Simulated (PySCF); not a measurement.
# CH6B2O: NMR shifts and spin-spin couplings at several levels of theory

How much do the NMR shifts and spin-spin couplings of CH6B2O (`BOBC`) depend on the level of theory, and what does each level cost?

Programs: PySCF 2.14.0, with density-fitted response routines of our own. Each step states its level of theory. These are calculated values for one molecule in the gas phase, unless marked as measured. Atoms count from 0, in the outputs and in this text.

### Step 1. The molecule as given

10 atoms, charge 0, multiplicity 1; geometry from: GFN2-xTB. The atoms were then displaced at random by about 0.01 Å, so the start is not that level's minimum.

Bonds of the start (Å): B0–O1 1.33, O1–B2 1.32, B2–C3 1.55, B0–H4 1.16, B0–H5 1.16, B2–H6 1.18, C3–H7 1.10, C3–H8 1.09, C3–H9 1.12.

### Step 2. Optimising the geometry at PBE0-D3(BJ)/def2-SVP

The job: settings as JSON, then the geometry in Å.

```
{"job": {"xc": "PBE0", "basis": "def2-SVP", "d3": "d3bj", "grid": 1, "shake": 0.01, "kind": "geom"}, "charge": 0, "multiplicity": 1}
B      2.042720    -0.360650     0.215770
O      0.886740     0.190340    -0.138190
B     -0.276610     0.695940    -0.485700
C     -1.565230    -0.152540    -0.353350
H      2.398230    -0.228260     1.313700
H      2.658700    -0.914990    -0.592420
H     -0.281010     1.805070    -0.886120
H     -2.070980    -0.246820    -1.322230
H     -1.428140    -1.149080     0.060110
H     -2.313980     0.340060     0.314550
```

On the command line:

```bash
> OMP_NUM_THREADS=1 python probes_run.py task.json out
```

This one command runs all jobs of the session in turn.

The program printed:

```text
step   0  E = -166.37934373  max force = 0.023782
step   1  E = -166.38380154  max force = 0.005117
step   2  E = -166.38382081  max force = 0.002155
step   3  E = -166.38389062  max force = 0.000750
step   4  E = -166.38390333  max force = 0.000200
optimisation converged
```

It took 10 s on 1 thread of Arm Neoverse V1, shared host; peak memory 0.35 GiB.

Step by step:

| step | energy from step 0 (eV) | largest force component (eV/Å) |
| --- | --- | --- |
| 0 | 0.0000 | 1.2229 |
| 1 | -0.1213 | 0.2631 |
| 2 | -0.1218 | 0.1108 |
| 3 | -0.1237 | 0.0386 |
| 4 | -0.1241 | 0.0103 |

Close pairs (by a distance rule), those that changed most:

| bond | before (Å) | after (Å) | change (Å) |
| --- | --- | --- | --- |
| B0–H5 | 1.158 | 1.211 | +0.053 |
| B0–H4 | 1.162 | 1.211 | +0.049 |
| B2–H6 | 1.179 | 1.214 | +0.035 |
| O1–B2 | 1.315 | 1.342 | +0.027 |
| B2–C3 | 1.549 | 1.565 | +0.016 |
| C3–H9 | 1.118 | 1.103 | -0.014 |
| C3–H8 | 1.088 | 1.099 | +0.012 |
| C3–H7 | 1.097 | 1.104 | +0.007 |

The next job starts from the end point, and lists it.

| at the end point | value |
| --- | --- |
| rotational constants (GHz, main isotopes) | 29.904, 4.138, 3.846 |
| dipole moment (D) | 0.83 |

### Step 3. NMR shieldings: PBE0/6-31G*

The job: settings as JSON, then the geometry in Å.

```
{"job": {"kind": "nmr", "xc": "PBE0", "basis": "6-31G*", "pop": true}, "charge": 0, "multiplicity": 1}
B      2.231594    -0.387610     0.237608
O      1.056999     0.134421    -0.108633
B     -0.130028     0.651699    -0.462469
C     -1.452259    -0.174274    -0.328057
H      2.614438    -0.251345     1.378302
H      2.874815    -0.982529    -0.598334
H     -0.120371     1.787523    -0.890443
H     -1.922209    -0.280524    -1.321134
H     -1.313819    -1.173830     0.108237
H     -2.180576     0.387229     0.281577
```

Level: GIAO PBE0/6-31G* NMR shielding, non-relativistic, gas phase.

The program printed:

```text
coarse grid: 8064 points
cycle   1  E = -166.4506033727  dE =  2.038e-01  |g| = 5.956e-01  |ddm| = 2.639e+00
cycle   2  E = -166.3323058236  dE =  1.183e-01  |g| = 9.817e-01  |ddm| = 1.059e+00
cycle   3  E = -166.5219750188  dE = -1.897e-01  |g| = 1.044e-01  |ddm| = 7.001e-01
cycle   4  E = -166.5242694007  dE = -2.294e-03  |g| = 2.767e-02  |ddm| = 9.243e-02
cycle   5  E = -166.5244637582  dE = -1.944e-04  |g| = 3.665e-03  |ddm| = 2.569e-02
cycle   6  E = -166.5244676445  dE = -3.886e-06  |g| = 1.001e-03  |ddm| = 4.372e-03
final grid: 77064 points
cycle   7  E = -166.4964685683  dE = -1.238e-05  |g| = 7.242e-03  |ddm| = 1.439e-02
cycle   8  E = -166.4964578365  dE =  1.073e-05  |g| = 1.058e-02  |ddm| = 1.216e-02
cycle   9  E = -166.4964804128  dE = -2.258e-05  |g| = 1.208e-03  |ddm| = 7.093e-03
cycle  10  E = -166.4964807554  dE = -3.426e-07  |g| = 1.558e-04  |ddm| = 1.076e-03
cycle  11  E = -166.4964807608  dE = -5.369e-09  |g| = 3.872e-05  |ddm| = 1.455e-04
cycle  12  E = -166.4964807612  dE = -3.785e-10  |g| = 6.318e-06  |ddm| = 4.403e-05
converged SCF energy = -166.4964807612

GIAO shielding tensors (ppm)
atom      isotropic    diamagn.    paramagn.     s11        s22        s33       span
  0 B       72.456     198.423    -125.967     32.345     70.958    114.065     81.721
  1 O       33.588     383.931    -350.343    -92.244     67.090    125.918    218.161
  2 B       69.598     196.362    -126.763     20.067     78.388    110.340     90.272
  3 C      185.404     251.734     -66.330    171.006    186.166    199.040     28.035
  4 H       26.230      29.791      -3.561     25.830     26.138     26.723      0.893
  5 H       26.230      29.397      -3.167     25.828     26.152     26.709      0.882
  6 H       26.119      29.254      -3.135     24.671     25.035     28.652      3.981
  7 H       31.202      29.266       1.936     28.368     28.976     36.262      7.895
  8 H       31.591      30.809       0.783     28.269     29.890     36.615      8.345
  9 H       31.167      29.529       1.637     28.322     28.957     36.221      7.900
```

Run time: 4 s. Hardware: 1 thread of Arm Neoverse V1, shared host; peak memory 0.38 GiB.

The references, computed at this level on geometries of the same kind, shield at (ppm): ¹H TMS 31.96, ¹³C TMS 194.1, ¹⁷O H2O 324.2, ¹¹B BF3·OEt2 112.3. Their shielding less the atom's gives the shift. The references are single molecules in the gas phase, so shifts against H2O, NH3, PH3, H3PO4 or CFCl3 are not on the usual liquid scales and can be off by tens of ppm. Atoms listed in one row are averaged.

| atoms | environment | σ (ppm) | δ (ppm) |
| --- | --- | --- | --- |
| C3 | methyl carbon bonded to B | 185.4 | 8.7 |
| H6 | hydrogen on a boron bonded to C, O | 26.12 | 5.84 |
| H4, H5 | hydrogen on a boron bonded to O | 26.23 | 5.73 |
| H7, H8, H9 | hydrogen on a methyl carbon bonded to B | 31.32 | 0.64 |
| B2 | boron bonded to C, O, H | 69.6 | 42.7 |
| B0 | boron bonded to O, 2 H | 72.5 | 39.8 |
| O1 | oxygen bonded to 2 B | 33.6 | 290.6 |

Charges from the same density, by scheme (e):

| atoms | Mulliken | IAO | Hirshfeld | ESP fit |
| --- | --- | --- | --- | --- |
| B0 | 0.14 | 0.17 | 0.17 | 0.31 |
| O1 | -0.23 | -0.33 | -0.14 | -0.27 |
| B2 | 0.33 | 0.31 | 0.20 | 0.51 |
| C3 | -0.72 | -0.59 | -0.17 | -0.63 |

Mayer bond orders: B0–O1 1.30, O1–B2 1.22, B2–C3 1.00.

### Step 4. Shielding tensors: PBE0/6-311+G(2d,p)

Same as in step 3 but for these lines:

```diff
@@ -1,2 +1,2 @@
-{"job": {"kind": "nmr", "xc": "PBE0", "basis": "6-31G*", "pop": true}, "charge": 0, "multiplicity": 1}
+{"job": {"kind": "nmr", "xc": "PBE0", "basis": "6-311+G(2d,p)", "pop": true}, "charge": 0, "multiplicity": 1}
 B      2.231594    -0.387610     0.237608
```

Method: GIAO PBE0/6-311+G(2d,p) NMR shielding, non-relativistic, gas phase.

The program printed:

```text
coarse grid: 8064 points
cycle   1  E = -166.4706664923  dE =  2.141e-01  |g| = 6.318e-01  |ddm| = 3.652e+00
cycle   2  E = -166.3322228352  dE =  1.384e-01  |g| = 1.067e+00  |ddm| = 8.579e-01
cycle   3  E = -166.5456948945  dE = -2.135e-01  |g| = 1.112e-01  |ddm| = 5.921e-01
cycle   4  E = -166.5480945630  dE = -2.400e-03  |g| = 3.530e-02  |ddm| = 8.858e-02
cycle   5  E = -166.5483903773  dE = -2.958e-04  |g| = 4.372e-03  |ddm| = 3.031e-02
cycle   6  E = -166.5483955122  dE = -5.135e-06  |g| = 1.402e-03  |ddm| = 4.714e-03
final grid: 77064 points
cycle   7  E = -166.5480252200  dE = -3.140e-05  |g| = 8.750e-03  |ddm| = 4.964e-02
cycle   8  E = -166.5480076334  dE =  1.759e-05  |g| = 1.326e-02  |ddm| = 1.127e-02
cycle   9  E = -166.5480396945  dE = -3.206e-05  |g| = 1.361e-03  |ddm| = 6.847e-03
cycle  10  E = -166.5480400946  dE = -4.001e-07  |g| = 2.238e-04  |ddm| = 9.641e-04
cycle  11  E = -166.5480401060  dE = -1.135e-08  |g| = 5.056e-05  |ddm| = 1.946e-04
cycle  12  E = -166.5480401067  dE = -7.742e-10  |g| = 8.625e-06  |ddm| = 5.493e-05
converged SCF energy = -166.5480401067

GIAO shielding tensors (ppm)
atom      isotropic    diamagn.    paramagn.     s11        s22        s33       span
  0 B       61.985     187.887    -125.902     17.788     58.942    109.224     91.436
  1 O        1.291     398.319    -397.028   -130.262     32.932    101.204    231.466
  2 B       58.002     185.643    -127.641      3.456     66.999    103.551    100.095
  3 C      177.278     246.143     -68.865    159.923    177.199    194.713     34.790
  4 H       25.901      28.666      -2.765     25.480     25.814     26.409      0.929
  5 H       25.900      28.774      -2.874     25.476     25.826     26.398      0.922
  6 H       25.791      28.247      -2.456     24.345     24.707     28.322      3.977
  7 H       30.805      28.787       2.018     27.877     28.637     35.900      8.023
  8 H       31.199      30.142       1.057     28.137     29.366     36.095      7.958
  9 H       30.776      28.933       1.843     27.847     28.617     35.863      8.016
```

It took 9.3 s on 1 thread of Arm Neoverse V1, shared host; peak memory 0.6 GiB.

In short: δ C3 9.2, B2 44.4, B0 40.4, O1 325.3, H6 5.72, H4 5.61 ppm (means over like atoms).

### Step 5. NMR shieldings: PBE0/def2-SVP

Same as in step 4 but for these lines:

```diff
@@ -1,2 +1,2 @@
-{"job": {"kind": "nmr", "xc": "PBE0", "basis": "6-311+G(2d,p)", "pop": true}, "charge": 0, "multiplicity": 1}
+{"job": {"kind": "nmr", "xc": "PBE0", "basis": "def2-SVP", "pop": true}, "charge": 0, "multiplicity": 1}
 B      2.231594    -0.387610     0.237608
```

Method: GIAO PBE0/def2-SVP NMR shielding, non-relativistic, gas phase.

The program printed:

```text
coarse grid: 8064 points
cycle   1  E = -166.2788717752  dE =  1.839e-01  |g| = 5.750e-01  |ddm| = 3.034e+00
cycle   2  E = -166.1638934920  dE =  1.150e-01  |g| = 9.626e-01  |ddm| = 1.113e+00
cycle   3  E = -166.3453943008  dE = -1.815e-01  |g| = 9.677e-02  |ddm| = 7.126e-01
cycle   4  E = -166.3473517386  dE = -1.957e-03  |g| = 2.818e-02  |ddm| = 9.292e-02
cycle   5  E = -166.3475555237  dE = -2.038e-04  |g| = 3.364e-03  |ddm| = 2.687e-02
cycle   6  E = -166.3475588328  dE = -3.309e-06  |g| = 1.043e-03  |ddm| = 4.767e-03
final grid: 77064 points
cycle   7  E = -166.3796028832  dE = -1.756e-05  |g| = 7.632e-03  |ddm| = 1.631e-02
cycle   8  E = -166.3795888799  dE =  1.400e-05  |g| = 1.159e-02  |ddm| = 1.322e-02
cycle   9  E = -166.3796155032  dE = -2.662e-05  |g| = 1.162e-03  |ddm| = 7.923e-03
cycle  10  E = -166.3796158316  dE = -3.283e-07  |g| = 1.460e-04  |ddm| = 1.155e-03
cycle  11  E = -166.3796158363  dE = -4.724e-09  |g| = 3.940e-05  |ddm| = 1.625e-04
cycle  12  E = -166.3796158367  dE = -4.243e-10  |g| = 6.977e-06  |ddm| = 4.889e-05
converged SCF energy = -166.3796158367

GIAO shielding tensors (ppm)
atom      isotropic    diamagn.    paramagn.     s11        s22        s33       span
  0 B       68.410     199.555    -131.145     27.156     64.391    113.682     86.526
  1 O       26.190     378.256    -352.066   -110.064     62.324    126.310    236.374
  2 B       65.027     200.493    -135.466     13.734     72.458    108.890     95.156
  3 C      185.079     246.625     -61.546    169.240    186.553    199.443     30.203
  4 H       25.812      30.039      -4.228     25.391     25.820     26.224      0.833
  5 H       25.810      29.566      -3.756     25.385     25.836     26.208      0.823
  6 H       25.804      29.842      -4.038     24.314     24.746     28.352      4.038
  7 H       30.579      28.767       1.812     27.602     28.207     35.927      8.326
  8 H       30.973      30.842       0.131     27.648     29.072     36.199      8.551
  9 H       30.542      29.167       1.374     27.571     28.176     35.878      8.307
```

Run time: 4.8 s. Hardware: 1 thread of Arm Neoverse V1, shared host; peak memory 0.43 GiB.

In short: δ C3 8.6, B2 45.6, B0 42.3, O1 316.9, H6 5.54, H4 5.53 ppm (means over like atoms).

### Step 6. NMR shieldings: PBE0/def2-TZVP

Same as in step 5 but for these lines:

```diff
@@ -1,2 +1,2 @@
-{"job": {"kind": "nmr", "xc": "PBE0", "basis": "def2-SVP", "pop": true}, "charge": 0, "multiplicity": 1}
+{"job": {"kind": "nmr", "xc": "PBE0", "basis": "def2-TZVP", "pop": true}, "charge": 0, "multiplicity": 1}
 B      2.231594    -0.387610     0.237608
```

Method: GIAO PBE0/def2-TZVP NMR shielding, non-relativistic, gas phase.

The program printed:

```text
coarse grid: 8064 points
cycle   1  E = -166.4875378480  dE =  2.105e-01  |g| = 6.409e-01  |ddm| = 2.335e+00
cycle   2  E = -166.3479896766  dE =  1.395e-01  |g| = 1.076e+00  |ddm| = 8.953e-01
cycle   3  E = -166.5636357240  dE = -2.156e-01  |g| = 1.130e-01  |ddm| = 5.735e-01
cycle   4  E = -166.5660774268  dE = -2.442e-03  |g| = 3.658e-02  |ddm| = 7.701e-02
cycle   5  E = -166.5663944848  dE = -3.171e-04  |g| = 4.490e-03  |ddm| = 2.467e-02
cycle   6  E = -166.5663999150  dE = -5.430e-06  |g| = 1.406e-03  |ddm| = 4.514e-03
final grid: 77064 points
cycle   7  E = -166.5621606274  dE = -5.552e-05  |g| = 8.069e-03  |ddm| = 1.205e-01
cycle   8  E = -166.5621467080  dE =  1.392e-05  |g| = 1.202e-02  |ddm| = 1.084e-02
cycle   9  E = -166.5621733871  dE = -2.668e-05  |g| = 1.306e-03  |ddm| = 5.643e-03
cycle  10  E = -166.5621737475  dE = -3.604e-07  |g| = 2.465e-04  |ddm| = 9.829e-04
cycle  11  E = -166.5621737601  dE = -1.260e-08  |g| = 5.622e-05  |ddm| = 1.889e-04
cycle  12  E = -166.5621737611  dE = -9.442e-10  |g| = 8.632e-06  |ddm| = 6.604e-05
converged SCF energy = -166.5621737611

GIAO shielding tensors (ppm)
atom      isotropic    diamagn.    paramagn.     s11        s22        s33       span
  0 B       61.464     202.246    -140.782     16.695     58.845    108.853     92.157
  1 O       -0.789     377.272    -378.061   -133.807     31.022    100.419    234.226
  2 B       57.605     199.440    -141.835      2.350     66.904    103.561    101.211
  3 C      177.557     247.222     -69.665    160.328    177.491    194.851     34.523
  4 H       25.856      30.125      -4.269     25.400     25.770     26.397      0.997
  5 H       25.855      29.719      -3.864     25.396     25.781     26.388      0.991
  6 H       25.756      29.670      -3.914     24.290     24.685     28.294      4.003
  7 H       30.801      29.019       1.782     27.868     28.675     35.860      7.992
  8 H       31.164      30.342       0.822     28.128     29.303     36.061      7.932
  9 H       30.768      29.255       1.513     27.847     28.635     35.822      7.975
```

Run time: 11 s. Hardware: 1 thread of Arm Neoverse V1, shared host; peak memory 0.63 GiB.

Key values: δ C3 9.1, B2 45.0, B0 41.2, O1 333.4, H6 5.72, H4 5.63 ppm (means over like atoms).

### Step 7. Shielding tensors: PBE0/cc-pVDZ

Same as in step 6 but for these lines:

```diff
@@ -1,2 +1,2 @@
-{"job": {"kind": "nmr", "xc": "PBE0", "basis": "def2-TZVP", "pop": true}, "charge": 0, "multiplicity": 1}
+{"job": {"kind": "nmr", "xc": "PBE0", "basis": "cc-pVDZ", "pop": true}, "charge": 0, "multiplicity": 1}
 B      2.231594    -0.387610     0.237608
```

With the program's defaults for keys left out, this is: GIAO PBE0/cc-pVDZ NMR shielding, non-relativistic, gas phase.

The program printed:

```text
coarse grid: 8064 points
cycle   1  E = -166.4256746809  dE =  2.366e-01  |g| = 5.819e-01  |ddm| = 5.883e+00
cycle   2  E = -166.3062371404  dE =  1.194e-01  |g| = 9.789e-01  |ddm| = 1.932e+00
cycle   3  E = -166.4934935270  dE = -1.873e-01  |g| = 1.014e-01  |ddm| = 1.108e+00
cycle   4  E = -166.4956596274  dE = -2.166e-03  |g| = 2.802e-02  |ddm| = 1.860e-01
cycle   5  E = -166.4958608117  dE = -2.012e-04  |g| = 3.631e-03  |ddm| = 5.243e-02
cycle   6  E = -166.4958647000  dE = -3.888e-06  |g| = 1.091e-03  |ddm| = 1.055e-02
final grid: 77064 points
cycle   7  E = -166.5040651860  dE = -1.511e-05  |g| = 7.206e-03  |ddm| = 4.352e-02
cycle   8  E = -166.5040547911  dE =  1.039e-05  |g| = 1.044e-02  |ddm| = 2.465e-02
cycle   9  E = -166.5040769746  dE = -2.218e-05  |g| = 1.291e-03  |ddm| = 1.357e-02
cycle  10  E = -166.5040773601  dE = -3.855e-07  |g| = 1.604e-04  |ddm| = 2.136e-03
cycle  11  E = -166.5040773663  dE = -6.171e-09  |g| = 3.340e-05  |ddm| = 3.872e-04
cycle  12  E = -166.5040773666  dE = -2.959e-10  |g| = 6.859e-06  |ddm| = 6.972e-05
converged SCF energy = -166.5040773666

GIAO shielding tensors (ppm)
atom      isotropic    diamagn.    paramagn.     s11        s22        s33       span
  0 B       71.836     201.293    -129.457     30.850     68.119    116.540     85.690
  1 O       21.291     368.724    -347.434   -114.282     56.286    121.868    236.150
  2 B       68.465     202.814    -134.348     17.170     76.659    111.567     94.397
  3 C      186.854     245.986     -59.132    171.431    187.129    202.003     30.572
  4 H       25.635      30.300      -4.664     25.154     25.723     26.030      0.876
  5 H       25.635      29.880      -4.245     25.151     25.739     26.015      0.864
  6 H       25.601      29.935      -4.335     24.130     24.442     28.230      4.100
  7 H       30.518      28.429       2.089     27.626     28.295     35.633      8.007
  8 H       30.887      30.531       0.356     27.718     28.983     35.959      8.241
  9 H       30.487      28.851       1.636     27.589     28.278     35.594      8.005
```

It took 5.1 s on 1 thread of Arm Neoverse V1, shared host; peak memory 0.45 GiB.

This run: δ C3 9.9, B2 45.4, B0 42.0, O1 322.0, H6 5.69, H4 5.65 ppm (means over like atoms).

### Step 8. Nuclear shieldings: PBE0/cc-pVTZ

Same as in step 7 but for these lines:

```diff
@@ -1,2 +1,2 @@
-{"job": {"kind": "nmr", "xc": "PBE0", "basis": "cc-pVDZ", "pop": true}, "charge": 0, "multiplicity": 1}
+{"job": {"kind": "nmr", "xc": "PBE0", "basis": "cc-pVTZ", "pop": true}, "charge": 0, "multiplicity": 1}
 B      2.231594    -0.387610     0.237608
```

Level: GIAO PBE0/cc-pVTZ NMR shielding, non-relativistic, gas phase.

The program printed:

```text
coarse grid: 8064 points
cycle   1  E = -166.4836752782  dE =  2.093e-01  |g| = 6.390e-01  |ddm| = 6.258e+00
cycle   2  E = -166.3471114918  dE =  1.366e-01  |g| = 1.071e+00  |ddm| = 1.941e+00
cycle   3  E = -166.5590655461  dE = -2.120e-01  |g| = 1.130e-01  |ddm| = 1.145e+00
cycle   4  E = -166.5615126888  dE = -2.447e-03  |g| = 3.568e-02  |ddm| = 2.019e-01
cycle   5  E = -166.5618113816  dE = -2.987e-04  |g| = 4.533e-03  |ddm| = 6.183e-02
cycle   6  E = -166.5618168139  dE = -5.432e-06  |g| = 1.458e-03  |ddm| = 1.130e-02
final grid: 77064 points
cycle   7  E = -166.5586592035  dE = -6.337e-05  |g| = 8.595e-03  |ddm| = 7.886e-02
cycle   8  E = -166.5586426815  dE =  1.652e-05  |g| = 1.303e-02  |ddm| = 2.685e-02
cycle   9  E = -166.5586735202  dE = -3.084e-05  |g| = 1.328e-03  |ddm| = 1.494e-02
cycle  10  E = -166.5586738988  dE = -3.786e-07  |g| = 2.256e-04  |ddm| = 2.189e-03
cycle  11  E = -166.5586739091  dE = -1.030e-08  |g| = 5.793e-05  |ddm| = 4.561e-04
cycle  12  E = -166.5586739101  dE = -9.913e-10  |g| = 8.223e-06  |ddm| = 1.362e-04
converged SCF energy = -166.5586739101

GIAO shielding tensors (ppm)
atom      isotropic    diamagn.    paramagn.     s11        s22        s33       span
  0 B       62.066     198.894    -136.828     17.769     59.123    109.305     91.536
  1 O        3.654     376.475    -372.822   -128.155     35.432    103.684    231.839
  2 B       58.389     197.365    -138.976      3.747     67.312    104.109    100.362
  3 C      177.813     245.211     -67.398    161.014    177.495    194.931     33.918
  4 H       25.797      29.748      -3.951     25.312     25.724     26.355      1.043
  5 H       25.797      29.428      -3.631     25.310     25.734     26.346      1.037
  6 H       25.710      29.381      -3.672     24.285     24.586     28.258      3.973
  7 H       30.575      29.095       1.479     27.572     28.370     35.781      8.209
  8 H       30.945      29.954       0.992     27.830     29.034     35.972      8.141
  9 H       30.540      29.241       1.299     27.544     28.334     35.742      8.198
```

Wall time 15 s (1 thread of Arm Neoverse V1, shared host); peak memory 0.9 GiB.

This run: δ C3 9.5, B2 44.4, B0 40.7, O1 331.2, H6 5.58, H4 5.49 ppm (means over like atoms).

### Step 9. Nuclear shieldings: PBE0/aug-cc-pVDZ

Same as in step 8 but for these lines:

```diff
@@ -1,2 +1,2 @@
-{"job": {"kind": "nmr", "xc": "PBE0", "basis": "cc-pVTZ", "pop": true}, "charge": 0, "multiplicity": 1}
+{"job": {"kind": "nmr", "xc": "PBE0", "basis": "aug-cc-pVDZ", "pop": true}, "charge": 0, "multiplicity": 1}
 B      2.231594    -0.387610     0.237608
```

Level: GIAO PBE0/aug-cc-pVDZ NMR shielding, non-relativistic, gas phase.

The program printed:

```text
coarse grid: 8064 points
cycle   1  E = -166.4288546281  dE =  2.339e-01  |g| = 5.960e-01  |ddm| = 7.196e+00
cycle   2  E = -166.3014710127  dE =  1.274e-01  |g| = 1.006e+00  |ddm| = 2.141e+00
cycle   3  E = -166.4994295096  dE = -1.980e-01  |g| = 1.044e-01  |ddm| = 1.174e+00
cycle   4  E = -166.5016905251  dE = -2.261e-03  |g| = 3.012e-02  |ddm| = 2.094e-01
cycle   5  E = -166.5019208247  dE = -2.303e-04  |g| = 4.004e-03  |ddm| = 6.208e-02
cycle   6  E = -166.5019254677  dE = -4.643e-06  |g| = 1.204e-03  |ddm| = 1.308e-02
final grid: 77064 points
cycle   7  E = -166.5101048647  dE = -1.684e-05  |g| = 7.269e-03  |ddm| = 8.567e-02
cycle   8  E = -166.5100941214  dE =  1.074e-05  |g| = 1.057e-02  |ddm| = 2.636e-02
cycle   9  E = -166.5101167740  dE = -2.265e-05  |g| = 1.284e-03  |ddm| = 1.407e-02
cycle  10  E = -166.5101171562  dE = -3.822e-07  |g| = 1.658e-04  |ddm| = 2.227e-03
cycle  11  E = -166.5101171626  dE = -6.394e-09  |g| = 3.590e-05  |ddm| = 4.337e-04
cycle  12  E = -166.5101171630  dE = -3.537e-10  |g| = 7.192e-06  |ddm| = 9.711e-05
converged SCF energy = -166.5101171630

GIAO shielding tensors (ppm)
atom      isotropic    diamagn.    paramagn.     s11        s22        s33       span
  0 B       70.109     229.190    -159.081     27.945     67.890    114.491     86.546
  1 O       21.479     356.762    -335.283   -109.705     53.831    120.310    230.014
  2 B       66.991     219.566    -152.575     14.536     76.154    110.283     95.748
  3 C      186.359     200.836     -14.477    170.648    185.809    202.621     31.973
  4 H       25.657      28.880      -3.224     25.277     25.663     26.031      0.755
  5 H       25.656      28.226      -2.570     25.272     25.678     26.019      0.748
  6 H       25.570      24.778       0.792     24.003     24.550     28.159      4.156
  7 H       30.602      29.599       1.003     27.688     28.453     35.665      7.977
  8 H       31.001      29.027       1.975     28.034     29.059     35.911      7.877
  9 H       30.572      29.490       1.082     27.657     28.430     35.628      7.972
```

It took 9.6 s on 1 thread of Arm Neoverse V1, shared host; peak memory 0.65 GiB.

Key values: δ C3 8.8, B2 43.2, B0 40.1, O1 314.4, H6 5.82, H4 5.74 ppm (means over like atoms).

(Part 1 of 2 ends here.)
